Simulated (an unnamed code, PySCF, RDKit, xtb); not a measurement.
**TiN3H6Br: which of the isomers drawn lies lowest?**

A sample of isomers of TiN3H6Br is drawn. Aim: find which of them has the lowest free energy at 298.15 K, then its properties. The sample is small against all isomers, and the most stable one of this formula need not be in it. One structure proposed beforehand is put among the starts (marked given), to see whether the search confirms or beats it.

Plan: many cheap relaxations first (GFN2-xTB), then density-functional screening, relaxation at PBE0-D4/def2-SVP, vibrations (at GFN2-xTB) and a final energy. The numbers are computed, not measured.

1 further run of the same task is left out (it didn't finish).

### 1 Possible bonding patterns

Isomers were drawn by moving bonds and hydrogen atoms under normal valences; this is a sample, not all of them. O–O, O–halogen and N–halogen bonds and N–N–N chains are not drawn. That gives 1 candidate.

| label | SMILES | spin |
| --- | --- | --- |
| c104 | [NH2][Ti]([NH2])([NH2])[Br] | singlet |

Candidates are built by distance geometry, with a force field where one applies, in up to four conformers (letters a to d). 5 more come from a given structure, shaken or with two atoms exchanged.

### 2 First filter: tight binding

All 7 starts are relaxed the same way. One of them, c423 (given structure shaken), in full:

start.xyz

```xyz
11
c423
Br     1.249908     3.396036     0.587410
N     -1.110267     0.570701    -0.279046
N      0.061595    -0.782938     1.928375
N      1.829310    -0.859981    -0.929691
Ti     0.220318     0.752336     0.386375
H     -2.513934     1.093821    -0.011943
H     -2.353910     0.262710    -0.806574
H      0.895978    -1.008839     2.337377
H     -0.893225    -1.273096     1.760635
H      1.182096    -0.065038    -2.196461
H      1.175394    -1.225537    -1.279446
```

The run is started by

```
xtb start.xyz --gfn 2 --opt
```

The log of the run, shortened:

```text
* xtb version 6.7.1
[...]
          :  # basis functions                  38          :
[...]
          :  # electrons                        32          :
[...]
          :  Hamiltonian                  GFN2-xTB          :
[...]
          :  net charge                          0          :
          :  unpaired electrons                  0          :
[...]
   *** convergence criteria satisfied after 26 iterations ***
[...]
   *** GEOMETRY OPTIMIZATION CONVERGED AFTER 33 ITERATIONS ***
[...]
   *** convergence criteria satisfied after 3 iterations ***
[...]
         ::                     SUMMARY                     ::
         :::::::::::::::::::::::::::::::::::::::::::::::::::::
         :: total energy             -17.586319746817 Eh    ::
         :: gradient norm              0.000755955854 Eh/a0 ::
         :: HOMO-LUMO gap              2.637559667955 eV    ::
         ::.................................................::
         :: SCC energy               -17.737929814224 Eh    ::
         :: -> isotropic ES            0.074799071889 Eh    ::
         :: -> anisotropic ES         -0.001000176389 Eh    ::
         :: -> anisotropic XC         -0.007523831622 Eh    ::
         :: -> dispersion             -0.006609151821 Eh    ::
         :: repulsion energy           0.151610067407 Eh    ::
         :: add. restraining           0.000000000000 Eh    ::
         :: total charge              -0.000000000000 e     ::
         :::::::::::::::::::::::::::::::::::::::::::::::::::::
[...]
        16        2.0000           -0.3733469             -10.1593 (HOMO)
        17                         -0.2764183              -7.5217 (LUMO)
[...]
     #   Z          covCN         q      C6AA      α(0)
     1  35          0.782    -0.299   192.983    22.397
     2   7          2.494    -0.497    33.267     8.565
     3   7          2.494    -0.496    33.245     8.563
     4   7          2.494    -0.498    33.301     8.570
     5  22          3.130     0.818   105.364    25.066
     6   1          0.866     0.166     1.294     1.782
     7   1          0.861     0.158     1.349     1.819
     8   1          0.864     0.164     1.310     1.792
     9   1          0.862     0.158     1.346     1.817
    10   1          0.865     0.168     1.287     1.777
    11   1          0.861     0.156     1.358     1.825
[...]
     #   Z sym  total        # sym  WBO       # sym  WBO       # sym  WBO
 ---------------------------------------------------------------------------
     1  35      1.180 --     5      1.030
     2   7      3.074 --     5      1.115     7      0.917     6      0.900
     3   7      3.072 --     5      1.112     9      0.915     8      0.903
     4   7      3.071 --     5      1.107    11      0.916    10      0.902
     5  22      4.736 --     2      1.115     3      1.112     4      1.107
                             1      1.030
     6   1      0.972 --     2      0.900
     7   1      0.975 --     2      0.917
     8   1      0.973 --     3      0.903
     9   1      0.975 --     3      0.915
    10   1      0.972 --     4      0.902
    11   1      0.976 --     4      0.916
 ---------------------------------------------------------------------------
[...]
molecular dipole:
                 x           y           z       tot (Debye)
 q only:       -0.451      -1.029      -0.233
   full:       -1.075      -2.453      -0.496       6.923
molecular quadrupole (traceless):
[...]
          | TOTAL ENERGY              -17.586319746817 Eh   |
          | GRADIENT NORM               0.000755955854 Eh/α |
          | HOMO-LUMO GAP               2.637559667955 eV   |
           -------------------------------------------------
[...]
```

### 3 Distinct minima at GFN2-xTB

7 of the 7 relaxations converged; the search merged 2 into others by its test of bonds and energy. 5 distinct structures remain:

| label | start | SMILES after | spin | energy (kcal/mol) |
| --- | --- | --- | --- | --- |
| c512 | altered | [NH2][N]1[NH2][TiH2]1[Br] ‡ | singlet | 0.0 |
| c104a | given | [NH2][Ti]([NH2])([NH2])[Br] | singlet | 2.4 |
| c104b | drawn | [NH2][Ti]([NH2])([NH2])[Br] | singlet | 2.7 |
| c974 | altered | [NH2][Ti]([NH2])([NH2])[Br] | triplet | 66.9 |
| c313 | altered | [NH][TiH]([NH2])([NH2])[Br] ‡ | triplet | 77.0 |

‡ marks the bonded skeleton alone, with all bonds drawn single: no Lewis structure was assigned that passes a check against the bond lengths.

GFN2-xTB has no spin polarisation, so it can't rank spin states and is rough for open shells.

### 4 Single points on the low minima

A choice of the minima (the low ones first, few conformers of a pattern, up to a cap) and the lowest that fell apart get a single point at r2SCAN-D4/def2-SVP on the tight-binding geometry, and one at HF/STO-3G for comparison. Some singlets are also tried as triplets at the same geometry (label ending in t). The first, c104a:

input.yaml

```yaml
crystal:
  periodic: [false, false, false]
  atoms:
    - {symbol: Br, position_ang: [1.257867, 2.385236, 0.458686]}
    - {symbol: N, position_ang: [-1.514334, 0.674971, -0.599126]}
    - {symbol: N, position_ang: [0.084452, -0.596293, 1.672409]}
    - {symbol: "N", position_ang: [1.173633, -0.639522, -1.176484]}
    - {symbol: Ti, position_ang: [0.170277, 0.298724, 0.059556]}
    - {symbol: H, position_ang: [-2.094808, 1.401792, -0.170967]}
    - {symbol: H, position_ang: [-2.095371, 0.143233, -1.245683]}
    - {symbol: H, position_ang: [0.895961, -0.623556, 2.296441]}
    - {symbol: H, position_ang: [-0.613143, -1.247807, 2.028670]}
    - {symbol: H, position_ang: [1.433261, -0.215375, -2.071735]}
    - {symbol: H, position_ang: [1.367405, -1.638403, -1.230968]}
basis:
  gaussian:
    orbitals: def2-SVP
hamiltonian:
  xc: r2scan
  dispersion: d4
scf:
  lower_state_search: off
output: {orbitals: {seedname: orbitals}}
```

The run is started by

```
dft run input.yaml --threads 2 --pin off --max-ram 6090MiB --events-out events.jsonl --progress --plain --runs-dir runs
```

The log of the run, shortened:

```text
Warning: RAYON_NUM_THREADS=2 ignored (pool sized by the plan → 2); use --threads N
Functional definition: r2SCAN
  name "r2SCAN"
[...]
1589 factors; their error is unknown
[...]
mean field -97715.88077652 eV, -3590.9923843341 hartree, gradient 6.4e-6 eV, S^2 0.000000; 0 other end points of the search recorded, 0 dependent functions left out
reference -97715.88079961 eV, -3590.9923851826 hartree; 42, 42 occupied and 93, 93 virtual orbitals, 1589 factors
Total energy: -97715.95228129 eV, -3590.9950120860 hartree
Checks for a lower state left out: stability, starts, cluster_reference, orbital_swaps, neighbouring_geometries, increment
```

It took 6 s on 2 threads of Arm Neoverse N1, shared host; peak memory 0.19 GiB.

Relative energies in kcal/mol, each column from its lowest structure that stays in one piece:

| label | SMILES | spin | GFN2-xTB | HF/STO-3G | r2SCAN-D4/def2-SVP |
| --- | --- | --- | --- | --- | --- |
| c104a | [NH2][Ti]([NH2])([NH2])[Br] | singlet | 2.4 | 0.0 | 0.0 |
| c104b | [NH2][Ti]([NH2])([NH2])[Br] | singlet | 2.7 | 4.2 | 4.5 |
| c974 | [NH2][Ti]([NH2])([NH2])[Br] | triplet | 66.9 | 118.7 | 62.3 |
| c512 | [NH2][N]1[NH2][TiH2]1[Br] ‡ | singlet | 0.0 | 119.9 | 120.1 |
| c512t | [NH2][N]1[NH2][TiH2]1[Br] ‡ | triplet | – | – | 182.3 |

‡ marks the bonded skeleton alone, with all bonds drawn single: no Lewis structure was assigned that passes a check against the bond lengths.

### 5 Refinement at PBE0-D4/def2-SVP

3 candidates are relaxed at PBE0-D4/def2-SVP (chosen among the lowest in one piece, with other spins of them). The first, c104a:

input.yaml

```yaml
crystal:
  periodic: [false, false, false]
  atoms:
    - symbol: Br
      position_ang: [1.257867, 2.385236, 0.458686]
    - symbol: "N"
      position_ang: [-1.514334, 0.674971, -0.599126]
    - symbol: "N"
      position_ang: [0.084452, -0.596293, 1.672409]
    - symbol: "N"
      position_ang: [1.173633, -0.639522, -1.176484]
    - symbol: Ti
      position_ang: [0.170277, 0.298724, 0.059556]
    - symbol: H
      position_ang: [-2.094808, 1.401792, -0.170967]
    - symbol: H
      position_ang: [-2.095371, 0.143233, -1.245683]
    - symbol: H
      position_ang: [0.895961, -0.623556, 2.296441]
    - symbol: H
      position_ang: [-0.613143, -1.247807, 2.028670]
    - symbol: H
      position_ang: [1.433261, -0.215375, -2.071735]
    - symbol: H
      position_ang: [1.367405, -1.638403, -1.230968]
basis:
  gaussian:
    orbitals: def2-SVP
hamiltonian:
  xc: {name: PBE0}
  dispersion: d4
scf:
  lower_state_search: off
relax:
  f_tol: 0.006
```

The run is started by

```
dft run input.yaml --threads 2 --pin off --max-ram 6090MiB --events-out events.jsonl --progress --plain --runs-dir runs
```

The log of the run, shortened:

```text
Warning: RAYON_NUM_THREADS=2 ignored (pool sized by the plan → 2); use --threads N
[...]
Functional definition: PBE0
  name "PBE0"
[...]
1540 factors; integrals over basis functions are off by at most 2.8e-4 eV
[...]
mean field -97700.04711935 eV, -3590.4105081658 hartree, gradient 1.7e-6 eV, S^2 0.000000; 0 other end points of the search recorded, 0 dependent functions left out
[...]
reference -97700.04717333 eV, -3590.4105101495 hartree; 42, 42 occupied and 93, 93 virtual orbitals, 1540 factors
relax step   1: F+E_penalty+E_count = -97700.29471423 eV  Δ(F+E_penalty+E_count) = +0.000e0 eV  max|allowed force component| = 9.995e-1 eV/Å  Δτ_max = 0.0000 Å  (19 SCF iters, accepted)
[...]
relax step   3: F+E_penalty+E_count = -97700.45323232 eV  Δ(F+E_penalty+E_count) = -8.284e-2 eV  max|allowed force component| = 1.434e-1 eV/Å  Δτ_max = 0.0425 Å  (23 SCF iters, accepted)
[...]
Atom 2 at     0.120735    -0.652910     1.614630 Å, force     0.000275    -0.000206     0.000392 eV/Å
Atom 3 at     1.077673    -0.649574    -1.210424 Å, force     0.000011    -0.000388     0.000278 eV/Å
Atom 4 at     0.201764     0.367679     0.068693 Å, force    -0.000483     0.000587    -0.000584 eV/Å
Atom 5 at    -2.172831     1.269459    -0.082781 Å, force     0.000138     0.000169     0.000204 eV/Å
Atom 6 at    -1.960777     0.213463    -1.359999 Å, force     0.000158     0.000133     0.000219 eV/Å
Atom 7 at     0.927843    -0.771876     2.224565 Å, force    -0.000085    -0.000094     0.000012 eV/Å
Atom 8 at    -0.708915    -1.053163     2.042078 Å, force     0.000091     0.000159    -0.000296 eV/Å
Atom 9 at     1.401507    -0.248533    -2.088992 Å, force    -0.000068     0.000167     0.000164 eV/Å
Atom 10 at     1.412916    -1.602949    -1.110815 Å, force    -0.000042     0.000017    -0.000085 eV/Å
Dipole moment:    -0.339738    -0.646839    -0.115782 e Å
Checks for a lower state left out: stability, starts, cluster_reference, orbital_swaps, neighbouring_geometries, increment
```

Wall time 71 s (2 threads of Arm Neoverse N1, shared host); peak memory 0.38 GiB.

Energy change by step (eV): 0.0000, -0.0757, -0.1585, -0.1608, -0.1626, -0.1627, -0.1628, -0.1627, -0.1628.

After the run. Bond lengths: Br1–Ti5 2.404 Å, N2–Ti5 1.854 Å, N3–Ti5 1.854 Å, N4–Ti5 1.854 Å, N2–H6 1.019 Å, N2–H7 1.016 Å, N3–H8 1.019 Å, N3–H9 1.015 Å, N4–H10 1.019 Å, N4–H11 1.015 Å. Some angles: Br1–Ti5–N2 111.8°, Br1–Ti5–N3 111.8°, Br1–Ti5–N4 111.8°, N2–Ti5–N3 107.1°, N2–Ti5–N4 107.1°, N3–Ti5–N4 107.1°, Ti5–N2–H6 122.0°, Ti5–N2–H7 127.1°, Ti5–N3–H8 121.9°, Ti5–N3–H9 127.1°.

### 6 The relaxed candidates

| label | spin | r2SCAN-D4/def2-SVP (kcal/mol) | PBE0-D4/def2-SVP, relaxed (kcal/mol) | time | note |
| --- | --- | --- | --- | --- | --- |
| c104b | singlet | 4.5 | 0.0 | 1.8 min | same minimum as c104a |
| c104a | singlet | 0.0 | 0.0 | 71 s |  |
| c974 | triplet | 62.3 | 53.9 | 7.4 min |  |

c104b: Bond lengths: Br1–Ti5 2.404 Å, N2–Ti5 1.854 Å, N3–Ti5 1.854 Å, N4–Ti5 1.854 Å, N2–H6 1.015 Å, N2–H7 1.019 Å, N3–H8 1.015 Å, N3–H9 1.019 Å, N4–H10 1.015 Å, N4–H11 1.019 Å. Some angles: Br1–Ti5–N2 111.8°, Br1–Ti5–N3 111.8°, Br1–Ti5–N4 111.8°, N2–Ti5–N3 107.1°, N2–Ti5–N4 107.1°, N3–Ti5–N4 107.1°, Ti5–N2–H6 127.1°, Ti5–N2–H7 122.0°, Ti5–N3–H8 127.1°, Ti5–N3–H9 121.9°.

c104a: Bond lengths: Br1–Ti5 2.404 Å, N2–Ti5 1.854 Å, N3–Ti5 1.854 Å, N4–Ti5 1.854 Å, N2–H6 1.019 Å, N2–H7 1.016 Å, N3–H8 1.019 Å, N3–H9 1.015 Å, N4–H10 1.019 Å, N4–H11 1.015 Å. Some angles: Br1–Ti5–N2 111.8°, Br1–Ti5–N3 111.8°, Br1–Ti5–N4 111.8°, N2–Ti5–N3 107.1°, N2–Ti5–N4 107.1°, N3–Ti5–N4 107.1°, Ti5–N2–H6 122.0°, Ti5–N2–H7 127.1°, Ti5–N3–H8 121.9°, Ti5–N3–H9 127.1°.

c974: Bond lengths: Br1–Ti5 2.448 Å, N2–Ti5 2.006 Å, N3–Ti5 1.890 Å, N4–Ti5 2.006 Å, N2–H6 1.020 Å, N2–H7 1.021 Å, N3–H8 1.020 Å, N3–H9 1.020 Å, N4–H10 1.021 Å, N4–H11 1.021 Å. Some angles: Br1–Ti5–N2 115.6°, Br1–Ti5–N3 118.7°, Br1–Ti5–N4 115.6°, N2–Ti5–N3 111.2°, N2–Ti5–N4 77.5°, N3–Ti5–N4 111.2°, Ti5–N2–H6 124.7°, Ti5–N2–H7 124.2°, Ti5–N3–H8 125.5°, Ti5–N3–H9 125.4°.

### 7 Vibrations and thermal terms

The lowest few go on as finalists. In this search the thermal terms come from GFN2-xTB at its own nearest minimum. The first, c104a:

start.xyz

```xyz
11
c104a
Br     1.305711     2.469327     0.445076
N     -1.540427     0.602077    -0.521233
N      0.120735    -0.652910     1.614630
N      1.077673    -0.649574    -1.210424
Ti     0.201764     0.367679     0.068693
H     -2.172831     1.269459    -0.082781
H     -1.960777     0.213463    -1.359999
H      0.927843    -0.771876     2.224565
H     -0.708915    -1.053163     2.042078
H      1.401507    -0.248533    -2.088992
H      1.412916    -1.602949    -1.110815
```

The run is started by

```
xtb start.xyz --gfn 2 --ohess tight
```

The log of the run, shortened:

```text
* xtb version 6.7.1
[...]
          :  # basis functions                  38          :
[...]
          :  # electrons                        32          :
[...]
          :  Hamiltonian                  GFN2-xTB          :
[...]
          :  net charge                          0          :
          :  unpaired electrons                  0          :
[...]
   *** convergence criteria satisfied after 14 iterations ***
[...]
   *** GEOMETRY OPTIMIZATION CONVERGED AFTER 15 ITERATIONS ***
[...]
   *** convergence criteria satisfied after 3 iterations ***
[...]
         ::                     SUMMARY                     ::
         :::::::::::::::::::::::::::::::::::::::::::::::::::::
         :: total energy             -17.586385106587 Eh    ::
         :: gradient norm              0.000266689627 Eh/a0 ::
         :: HOMO-LUMO gap              2.741569992453 eV    ::
         ::.................................................::
         :: SCC energy               -17.738249999842 Eh    ::
         :: -> isotropic ES            0.074711876283 Eh    ::
         :: -> anisotropic ES         -0.000933899979 Eh    ::
         :: -> anisotropic XC         -0.007462139684 Eh    ::
         :: -> dispersion             -0.006611679011 Eh    ::
         :: repulsion energy           0.151864893255 Eh    ::
         :: add. restraining           0.000000000000 Eh    ::
         :: total charge               0.000000000000 e     ::
         :::::::::::::::::::::::::::::::::::::::::::::::::::::
[...]
        16        2.0000           -0.3740706             -10.1790 (HOMO)
        17                         -0.2733199              -7.4374 (LUMO)
[...]
molecular dipole:
                 x           y           z       tot (Debye)
 q only:       -0.529      -1.007      -0.180
   full:       -1.249      -2.378      -0.426       6.914
molecular quadrupole (traceless):
[...]
          | TOTAL ENERGY              -17.586385106602 Eh   |
          | TOTAL ENTHALPY            -17.506440939542 Eh   |
          | TOTAL FREE ENERGY         -17.554787001460 Eh   |
          | GRADIENT NORM               0.000266839281 Eh/α |
[...]
```

### 8 Zero-point energy and free-energy terms

As xtb prints them, at 298.15 K, with its own treatment of low modes:

| label | SMILES | spin | lowest mode (cm⁻¹) | zero-point (kcal/mol) | G − E (kcal/mol) |
| --- | --- | --- | --- | --- | --- |
| c104a | [NH2][Ti]([NH2])([NH2])[Br] | singlet | 54 | 42.5 | 19.8 |
| c974 | [NH2][Ti]([NH2])([NH2])[Br] | triplet | 32 | 41.7 | 18.1 |

### 9 Energies at the top level

Single points at CCSD(T)/def2-SVP + MP2/def2-TZVPP - MP2/def2-SVP on the refined geometries decide the order.

c104a, CCSD(T)/def2-SVP:

input.yaml

```yaml
crystal:
  periodic: [false, false, false]
  atoms:
    - {symbol: Br, position_ang: [1.305711, 2.469327, 0.445076]}
    - {symbol: "N", position_ang: [-1.540427, 0.602077, -0.521233]}
    - {symbol: N, position_ang: [0.120735, -0.652910, 1.614630]}
    - {symbol: "N", position_ang: [1.077673, -0.649574, -1.210424]}
    - {symbol: Ti, position_ang: [0.201764, 0.367679, 0.068693]}
    - {symbol: H, position_ang: [-2.172831, 1.269459, -0.082781]}
    - {symbol: H, position_ang: [-1.960777, 0.213463, -1.359999]}
    - {symbol: H, position_ang: [0.927843, -0.771876, 2.224565]}
    - {symbol: H, position_ang: [-0.708915, -1.053163, 2.042078]}
    - {symbol: H, position_ang: [1.401507, -0.248533, -2.088992]}
    - {symbol: H, position_ang: [1.412916, -1.602949, -1.110815]}
basis:
  gaussian:
    orbitals: def2-SVP
correlation:
  method: ccsd_t
  frozen_orbitals: {H: 0, Ti: 5, Br: 9, "N": 1}
```

The run is started by

```
dft run input.yaml --threads 2 --pin off --max-ram 6090MiB --events-out events.jsonl --progress --plain --runs-dir runs
```

The log of the run, shortened:

```text
Warning: RAYON_NUM_THREADS=2 ignored (pool sized by the plan → 2); use --threads N
Functional definition: HF
  name "HF"
[...]
1397 factors; integrals over basis functions are off by at most 1.2e-3 eV
[...]
mean field -97613.99293551 eV, -3587.2480752391 hartree, gradient 1.5e-6 eV, S^2 0.000000; 0 other end points of the search recorded, 0 dependent functions left out
17 core orbitals not correlated: weight in the atoms' cores, before any rotation towards them, 1.000 or more for the frozen orbitals, at most 0.000 for the correlated occupied ones
reference -97613.99293551 eV, -3587.2480752391 hartree; 25, 25 occupied and 93, 93 virtual orbitals, 1397 factors
second order -29.16487540 eV of doubles, -0.00000000 eV of singles
cycle   1  -28.46908548 eV  change    7.0e-1 eV  update   2.3e-1
[...]
cycle  12  -29.68266099 eV  change    4.8e-5 eV  update   3.3e-5
perturbative correction -1.26872051 eV, -0.0466246187 hartree
Total energy: -97644.94431700 eV, -3588.3855175294 hartree
```

It took 1.7 min on 2 threads of Arm Neoverse N1, shared host; peak memory 1 GiB.

### 10 c104a at MP2/def2-TZVPP

Edit input.yaml of step 9 so:

```diff
@@ -5,3 +5,3 @@
     - {symbol: "N", position_ang: [-1.540427, 0.602077, -0.521233]}
-    - {symbol: N, position_ang: [0.120735, -0.652910, 1.614630]}
+    - {symbol: "N", position_ang: [0.120735, -0.652910, 1.614630]}
     - {symbol: "N", position_ang: [1.077673, -0.649574, -1.210424]}
@@ -16,5 +16,6 @@
   gaussian:
-    orbitals: def2-SVP
+    orbitals: def2-TZVPP
+total_charge: 0
 correlation:
-  method: ccsd_t
+  method: mp2
   frozen_orbitals: {H: 0, Ti: 5, Br: 9, "N": 1}
```

The run is started by

```
dft run input.yaml --threads 2 --pin off --max-ram 6090MiB --events-out events.jsonl --progress --plain --runs-dir runs
```

The log of the run:

```text
Warning: RAYON_NUM_THREADS=2 ignored (pool sized by the plan → 2); use --threads N
[... 2 set-up lines as earlier in the session ...]
  exchange = exact_x
  correlation = 0
1814 factors; integrals over basis functions are off by at most 9.5e-4 eV
mean field evaluation 1: about -97621.7862 eV, gradient 7.1e1 eV
mean field evaluation 2: about -97621.9300 eV, gradient 7.1e1 eV
mean field evaluation 4: about -97631.2283 eV, gradient 1.2e1 eV
mean field evaluation 8: about -97631.5631 eV, gradient 7.8e-1 eV
mean field evaluation 16: about -97631.5661 eV, gradient 2.7e-6 eV
mean field -97631.56607004 eV, -3587.8938760217 hartree, gradient 2.7e-6 eV, S^2 0.000000; 0 other end points of the search recorded, 0 dependent functions left out
17 core orbitals not correlated: weight in the atoms' cores, before any rotation towards them, 1.000 or more for the frozen orbitals, at most 0.000 for the correlated occupied ones
reference -97631.56607004 eV, -3587.8938760217 hartree; 25, 25 occupied and 247, 247 virtual orbitals, 1814 factors
second order -37.33283140 eV of doubles, -0.00000000 eV of singles
Total energy: -97668.89890145 eV, -3589.2658322707 hartree
```

Run time: 24 s. Hardware: 2 threads of Arm Neoverse N1, shared host; peak memory 0.91 GiB.

[end of part 1 of 2]
